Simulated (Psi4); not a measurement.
# CaH (SMILES [CaH]) at 6 levels

We compute a comparison of 6 runs (U-r2SCAN/def2-TZVPP, U-revPBE/def2-TZVPP, UB3LYP/def2-TZVPP, UM06-2X/def2-TZVPP, UM06-L/def2-TZVPP, UTPSS/def2-TZVPP) of CaH. 

The calculation is run with Psi4 1.11.

### Step 1. The molecule

The species is CaH (2 atoms), meant as a doublet with charge 0. SMILES: `[CaH]`. The Ca1–H2 distance was set to 2.985 Å, away from the relaxed value.

Bond lengths: Ca1–H2 2.985 Å.

### Step 2. Energy and forces at U-r2SCAN/def2-TZVPP (run 1)

input.json reads:

```json
{
  "schema_name": "qcschema_input",
  "schema_version": 1,
  "molecule": {
    "schema_name": "qcschema_molecule",
    "schema_version": 2,
    "symbols": ["Ca", "H"],
    "geometry": [0.0, 0.0, -1.84221841, 0.0, 0.0, 3.79804715],
    "molecular_charge": 0,
    "molecular_multiplicity": 2,
    "fix_symmetry": "c1"
  },
  "driver": "gradient",
  "model": {
    "method": "r2scan",
    "basis": "def2-TZVPP"
  },
  "keywords": {
    "reference": "uks",
    "puream": true,
    "e_convergence": 1e-09,
    "d_convergence": 1e-08,
    "scf_type": "pk",
    "dft_radial_points": 99,
    "dft_spherical_points": 590,
    "maxiter": 100
  }
}
```

Started as:

```console
$ psi4 --qcschema input.json -n 1 --memory 2200MB
```

stdout:

```text
[...]
  Running in c1 symmetry.
[...]
  Nuclear repulsion =    3.545932330179149
[...]
  Multiplicity = 2
[...]
  Nalpha       = 11
  Nbeta        = 10
[...]
    Number of basis functions: 50
[...]
   @UKS iter   1:  -677.96936285932759   -2.09479e-01   4.14591e-03 ADIIS/DIIS
[...]
   @UKS iter  16:  -678.04286336551422   -1.02318e-12   3.92447e-09 DIIS
[...]
   @S^2 Observed:                8.026960833E-01
[...]
    Orbital Energies [Eh]
    ---------------------
    Alpha Occupied:
       1A   -145.048901     2A    -15.364578     3A    -12.480838
       4A    -12.480838     5A    -12.480113     6A     -1.806554
       7A     -1.091188     8A     -1.091188     9A     -1.085799
      10A     -0.197642    11A     -0.155015
    Alpha Virtual:
      12A     -0.081489    13A     -0.081489    14A     -0.077799
      15A     -0.077795    16A     -0.076342    17A     -0.049980
      18A     -0.049980    19A      0.009246    20A      0.058424
      21A      0.105610    22A      0.107047    23A      0.107047
      24A      0.142533    25A      0.142535    26A      0.146098
[...]
  @UKS Final Energy:  -678.04286336551422
   => Energetics <=
    Nuclear Repulsion Energy =              3.5459323301791490
    One-Electron Energy =                -933.9339316485853715
    Two-Electron Energy =                 288.6466498269127783
    DFT Exchange-Correlation Energy =     -36.3015138740208485
    Empirical Dispersion Energy =           0.0000000000000000
    VV10 Nonlocal Energy =                  0.0000000000000000
    Total Energy =                       -678.0428633655142221
[...]
 Multipole Moments:
 ------------------------------------------------------------------------------------
     Multipole            Electronic (a.u.)      Nuclear  (a.u.)        Total (a.u.)
 ------------------------------------------------------------------------------------
 L = 1.  Multiply by 2.5417464519 to convert [e a0] to [Debye]
 Dipole X            :          0.0000000            0.0000000            0.0000000
 Dipole Y            :          0.0000000            0.0000000            0.0000000
 Dipole Z            :         -4.5401840            2.7266408           -1.8135432
 Magnitude           :                                                    1.8135432
[...]
  -Total Gradient:
     Atom            X                  Y                   Z
    ------   -----------------  -----------------  -----------------
       1        0.000000000000    -0.000000000001    -0.023801274726
       2       -0.000000000000    -0.000000000000     0.024118570005
[...]
```

The result, in JSON:

```text
{
 "driver": "gradient",
 "model": {
  "method": "r2scan",
  "basis": "def2-TZVPP"
 },
 "success": true,
 "return_result": [4.4146176119435803e-13, -5.278375906443646e-13, -0.02380127472624554, -1.7885625163406324e-15, -3.288417987354021e-15, 0.024118570005080026],
 "properties": {
  "calcinfo_nbasis": 50,
  "calcinfo_nmo": 50,
  "calcinfo_nalpha": 11,
  "calcinfo_nbeta": 10,
  "calcinfo_natom": 2,
  "nuclear_repulsion_energy": 3.545932330179149,
  "return_energy": -678.0428633655142,
  "return_gradient": [4.4146176119435803e-13, -5.278375906443646e-13, -0.02380127472624554, -1.7885625163406324e-15, -3.288417987354021e-15, 0.024118570005080026],
  "scf_one_electron_energy": -933.9339316485854,
  "scf_two_electron_energy": 288.6466498269128,
  "scf_xc_energy": -36.30151387402085,
  "scf_dipole_moment": [7.873627739413833e-13, 2.1790449180482954e-12, -1.8135432022139168],
  "scf_total_energy": -678.0428633655142,
  "scf_total_gradient": [4.4146176119435803e-13, -5.278375906443646e-13, -0.02380127472624554, -1.7885625163406324e-15, -3.288417987354021e-15, 0.024118570005080026],
  "scf_iterations": 16
 }
}
```

Run time: 24 s. Hardware: 1 thread of Intel Xeon at 2.50GHz (Skylake/Cascade Lake), shared host; peak memory 0.56 GiB.

### Step 3. The energy at U-revPBE/def2-TZVPP (run 2)

job.inp reads:

```
memory 2.2 GB

molecule {
  0 2
  Ca     0.000000     0.000000    -0.974860
  H      0.000000     0.000000     2.009840
  units angstrom
  symmetry c1
}

set reference uks
set puream true
set e_convergence 1e-09
set d_convergence 1e-08
set scf_type pk
set dft_radial_points 99
set dft_spherical_points 590
set maxiter 100

E, wfn = energy('revpbe/def2-TZVPP', return_wfn=True)
oeprop(wfn, 'DIPOLE', 'LOWDIN_CHARGES', 'WIBERG_LOWDIN_INDICES')
```

Started as:

```console
$ psi4 -n 1 job.inp job.out
```

job.out:

```text
[...]
  Running in c1 symmetry.
[...]
  Nuclear repulsion =    3.545932325995912
[...]
  Multiplicity = 2
[...]
  Nalpha       = 11
  Nbeta        = 10
[...]
    Number of basis functions: 50
[...]
   @UKS iter   1:  -677.89711970182782   -1.74893e-01   4.76500e-03 DIIS/ADIIS
[...]
   @UKS iter  17:  -677.98582671485042   -1.02318e-12   1.07180e-09 DIIS
[...]
   @S^2 Observed:                7.670355492E-01
[...]
    Orbital Energies [Eh]
    ---------------------
    Alpha Occupied:
       1A   -144.408714     2A    -15.122955     3A    -12.317939
       4A    -12.317939     5A    -12.316936     6A     -1.742234
       7A     -1.058102     8A     -1.058102     9A     -1.052623
      10A     -0.184237    11A     -0.146140
    Alpha Virtual:
      12A     -0.085947    13A     -0.085947    14A     -0.084969
      15A     -0.084969    16A     -0.081507    17A     -0.058798
      18A     -0.058798    19A     -0.005196    20A      0.033959
      21A      0.067843    22A      0.067843    23A      0.071420
      24A      0.121054    25A      0.121054    26A      0.125795
[...]
  @UKS Final Energy:  -677.98582671485042
   => Energetics <=
    Nuclear Repulsion Energy =              3.5459323259959121
    One-Electron Energy =                -934.0739315526959672
    Two-Electron Energy =                 288.7871710452716343
    DFT Exchange-Correlation Energy =     -36.2449985334220059
    Empirical Dispersion Energy =           0.0000000000000000
    VV10 Nonlocal Energy =                  0.0000000000000000
    Total Energy =                       -677.9858267148504183
[...]
 Multipole Moments:
 ------------------------------------------------------------------------------------
     Multipole            Electronic (a.u.)      Nuclear  (a.u.)        Total (a.u.)
 ------------------------------------------------------------------------------------
 L = 1.  Multiply by 2.5417464519 to convert [e a0] to [Debye]
 Dipole X            :          0.0000000            0.0000000            0.0000000
 Dipole Y            :         -0.0000000            0.0000000           -0.0000000
 Dipole Z            :         -4.4392644            2.7266408           -1.7126236
 Magnitude           :                                                    1.7126236
[...]
```

It took 14 s on 1 thread of Intel Xeon at 2.50GHz (Skylake/Cascade Lake), shared host; peak memory 0.38 GiB.

Runs 3 to 5 aren't shown in full; the table further down has their settings and results.

### Step 4. The energy at UTPSS/def2-TZVPP (run 6)

job.py reads:

```python
import psi4

psi4.set_memory('2200 MB')
psi4.set_num_threads(1)
psi4.set_output_file('run.log', False)

molecule = psi4.geometry("""
0 2
Ca     0.000000     0.000000    -0.974860
H      0.000000     0.000000     2.009840
symmetry c1
no_reorient
no_com
""")

psi4.set_options({
    'basis': 'def2-TZVPP',
    'reference': 'uks',
    'puream': True,
    'e_convergence': 1e-09,
    'd_convergence': 1e-08,
    'scf_type': 'pk',
    'dft_radial_points': 99,
    'dft_spherical_points': 590,
    'maxiter': 100,
})

result = psi4.energy('tpss')
print(f'total energy {result:.8f} hartree = {result * 27.211386:.5f} eV')
```

Started as:

```console
$ python job.py
```

run.log:

```text
[...]
  Running in c1 symmetry.
[...]
  Nuclear repulsion =    3.545932325995912
[...]
  Multiplicity = 2
[...]
  Nalpha       = 11
  Nbeta        = 10
[...]
    Number of basis functions: 50
[...]
   @UKS iter   1:  -678.02553963930438   -1.90399e-01   4.37350e-03 ADIIS/DIIS
[...]
   @UKS iter  17:  -678.10724647319387   -1.13687e-12   3.87439e-09 DIIS
[...]
   @S^2 Observed:                7.735199120E-01
[...]
    Orbital Energies [Eh]
    ---------------------
    Alpha Occupied:
       1A   -144.789919     2A    -15.205326     3A    -12.353959
       4A    -12.353959     5A    -12.353018     6A     -1.769600
       7A     -1.071044     8A     -1.071044     9A     -1.065271
      10A     -0.194929    11A     -0.150340
    Alpha Virtual:
      12A     -0.082982    13A     -0.082982    14A     -0.081674
      15A     -0.081674    16A     -0.078426    17A     -0.056141
      18A     -0.056141    19A     -0.002702    20A      0.040170
      21A      0.072808    22A      0.072808    23A      0.075566
      24A      0.127659    25A      0.127659    26A      0.131372
[...]
  @UKS Final Energy:  -678.10724647319387
   => Energetics <=
    Nuclear Repulsion Energy =              3.5459323259959121
    One-Electron Energy =                -934.0203063206647585
    Two-Electron Energy =                 288.7352759184045681
    DFT Exchange-Correlation Energy =     -36.3681483969295769
    Empirical Dispersion Energy =           0.0000000000000000
    VV10 Nonlocal Energy =                  0.0000000000000000
    Total Energy =                       -678.1072464731938680
[...]
 Multipole Moments:
 ------------------------------------------------------------------------------------
     Multipole            Electronic (a.u.)      Nuclear  (a.u.)        Total (a.u.)
 ------------------------------------------------------------------------------------
 L = 1.  Multiply by 2.5417464519 to convert [e a0] to [Debye]
 Dipole X            :          0.0000000            0.0000000            0.0000000
 Dipole Y            :          0.0000000            0.0000000            0.0000000
 Dipole Z            :         31.3459898          -33.0463211           -1.7003312
 Magnitude           :                                                    1.7003312
[...]
```

The script printed:

```text
total energy -678.10724647 hartree = -18452.23803 eV
```

Run time: 34 s. Hardware: 1 thread of Intel Xeon at 2.50GHz (Skylake/Cascade Lake), shared host; peak memory 0.57 GiB.

### Step 5. Overview of the runs

| run | level | task | properties | energy (Eh) | dipole moment (D) | HOMO energy (eV) | LUMO energy (eV) | wall time |
| --- | --- | --- | --- | --- | --- | --- | --- | --- |
| 1 | U-r2SCAN/def2-TZVPP | gradient | – | -678.042863 | 4.61 | -4.22 | -2.70 | 24 s |
| 2 | U-revPBE/def2-TZVPP | energy | (dipole, lowdin, wiberg) | -677.985827 | 4.35 | -3.98 | -3.08 | 14 s |
| 3 | UB3LYP/def2-TZVPP | energy | – | -678.109383 | 4.38 | -4.52 | -2.80 | 16 s |
| 4 | UM06-2X/def2-TZVPP | energy | (dipole, lowdin, mayer) | -678.082591 | 4.74 | -5.43 | -2.34 | 19 s |
| 5 | UM06-L/def2-TZVPP | energy | – | -678.060516 | 4.53 | -4.02 | -3.21 | 32 s |
| 6 | UTPSS/def2-TZVPP | energy | – | -678.107246 | 4.32 | -4.09 | -3.07 | 34 s |

### Step 6. Results

| quantity | value |
| --- | --- |
| run 6: total energy | -678.10725 Eh |
| run 6: dipole moment | 4.32 D |
| run 6: HOMO energy (highest over α and β) | -4.09 eV |
| run 6: LUMO energy (lowest over α and β) | -3.07 eV |
| run 6: ⟨S²⟩ | 0.774 |

The dipole moment (its size) runs from 4.32 D (UTPSS/def2-TZVPP) to 4.74 D (UM06-2X/def2-TZVPP). Totals of different functionals can't be ranked against each other. All runs together took 2.3 min, the longest 34 s.
